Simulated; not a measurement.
# MgBTeH3: geometry optimisation

The task: find the minimum of MgBTeH3 nearest to the start.

Method: RKS r2SCAN-D4/def2-SVP; program: unnamed code.

## 1. The system as given

6 atoms, charge 0, spin multiplicity 1.

Atoms are counted from 1 here; the program's logs count them from 0.

Bond lengths: B1–Mg2 2.279 Å, B1–H4 1.224 Å, B1–H5 1.224 Å, Mg2–Te3 2.672 Å, Te3–H6 1.687 Å. Angles: Mg2–B1–H4 123.1°, Mg2–B1–H5 122.9°, H4–B1–H5 114.0°, B1–Mg2–Te3 179.9°, Mg2–Te3–H6 85.2°.

Coordinates:

```xyz
6
BH3MgTe
B    -1.2803    0.5270   -1.1599
Mg    0.2054    0.1112    0.5172
Te    1.9424   -0.3785    2.4874
H    -1.3114   -0.1173   -2.1999
H    -2.1213    1.4146   -1.0990
H     2.5652   -1.5571    1.4541
```

## 2. Relaxation

File input.yaml:

```yaml
crystal:
  periodic: [false, false, false]
  atoms:
    - { symbol: B, position_ang: [-1.280332, 0.52701, -1.15985] }
    - { symbol: Mg, position_ang: [0.205427, 0.111232, 0.517213] }
    - { symbol: Te, position_ang: [1.942401, -0.378474, 2.48741] }
    - { symbol: H, position_ang: [-1.311449, -0.117265, -2.199931] }
    - { symbol: H, position_ang: [-2.121262, 1.414554, -1.098983] }
    - { symbol: H, position_ang: [2.565216, -1.557057, 1.454142] }
basis:
  gaussian: { orbitals: def2-SVP }
hamiltonian:
  xc: r2scan
  dispersion: d4
output:
  forces: true
relax:
  f_tol: 0.003
  max_steps: 120
```

The run is started by

```
$ dft run input.yaml --threads 1 --pin off --max-ram 2560MiB --backend cpu --events-out ev --progress --plain --runs-dir out
```

The program printed, shortened:

```text
Warning: RAYON_NUM_THREADS=1 ignored (pool sized by the plan → 1); use --threads N
[...]
Functional definition: r2SCAN
[...]
827 factors; their error is unknown
[...]
mean field -13461.09750742 eV, -494.6862091381 hartree, gradient 4.5e-5 eV, S^2 0.000000; 0 other end points of the search recorded, 0 dependent functions left out
[...]
reference -13461.09752034 eV, -494.6862096130 hartree; 22, 22 occupied and 51, 51 virtual orbitals, 827 factors
relax step   1: F+E_penalty+E_count = -13461.11837113 eV  Δ(F+E_penalty+E_count) = +0.000e0 eV  max|allowed force component| = 2.354e-1 eV/Å  Δτ_max = 0.0000 Å  (24 SCF iters, accepted)
[...]
relax step   7: F+E_penalty+E_count = -13461.12365471 eV  Δ(F+E_penalty+E_count) = -5.730e-6 eV  max|allowed force component| = 4.308e-3 eV/Å  Δτ_max = 0.0025 Å  (22 SCF iters, accepted)
[...]
relax step   8: F+E_penalty+E_count = -13461.12366035 eV  Δ(F+E_penalty+E_count) = -5.640e-6 eV  max|allowed force component| = 2.330e-3 eV/Å  Δτ_max = 0.0051 Å  (22 SCF iters, accepted)
827 factors; their error is unknown
[...]
mean field -13461.10277406 eV, -494.6864026836 hartree, gradient 2.3e-5 eV, S^2 0.000000; 1 other end points of the search recorded, 0 dependent functions left out
[...]
reference -13461.10278696 eV, -494.6864031575 hartree; 22, 22 occupied and 51, 51 virtual orbitals, 827 factors
Total energy: -13461.12367325 eV, -494.6871707145 hartree
Atom 0 at    -1.279890     0.526691    -1.158507 Å, force    -0.001838    -0.002054    -0.001381 eV/Å
Atom 1 at     0.208752     0.106622     0.513062 Å, force    -0.000225     0.000937    -0.000797 eV/Å
Atom 2 at     1.940444    -0.373909     2.468692 Å, force     0.000841    -0.000008     0.000684 eV/Å
Atom 3 at    -1.314142    -0.100799    -2.197639 Å, force     0.001247     0.001864     0.002330 eV/Å
Atom 4 at    -2.119670     1.401852    -1.097260 Å, force     0.000537    -0.000370    -0.000471 eV/Å
Atom 5 at     2.564507    -1.560456     1.471653 Å, force    -0.000562    -0.000369    -0.000365 eV/Å
Dipole moment:    -0.194297     0.042137    -0.238686 e Å
```

It took 39 s on 1 thread of Arm Neoverse V1, shared host; peak memory 0.15 GiB.

Energy and force along the way:

```
step  energy from step 1 (eV)  largest force component (eV/Å)
   1                   0.0000                          0.2354
   2                  -0.0026                          0.2059
   3                  -0.0052                          0.0171
   4                  -0.0053                          0.0031
   5                  -0.0053                          0.0025
   6                  -0.0053                          0.0024
   7                  -0.0053                          0.0043
   8                  -0.0053                          0.0023
```

Bond lengths before and after, largest changes first:

```
   bond  before (Å)  after (Å)  change (Å)
Mg2–Te3       2.672      2.656      -0.016
 Te3–H6       1.687      1.671      -0.016
  B1–H5       1.224      1.214      -0.010
  B1–H4       1.224      1.214      -0.009
 B1–Mg2       2.279      2.277      -0.001
```

## 3. Results

| quantity | value |
| --- | --- |
| energy gained | 0.0053 eV |
| root mean square move | 0.014 Å |
| dipole moment | 1.49 D |

Bond lengths: B1–Mg2 2.277 Å, B1–H4 1.214 Å, B1–H5 1.214 Å, Mg2–Te3 2.656 Å, Te3–H6 1.671 Å. Angles: Mg2–B1–H4 123.4°, Mg2–B1–H5 123.2°, H4–B1–H5 113.3°, B1–Mg2–Te3 179.7°, Mg2–Te3–H6 86.1°. No frequencies were computed here.
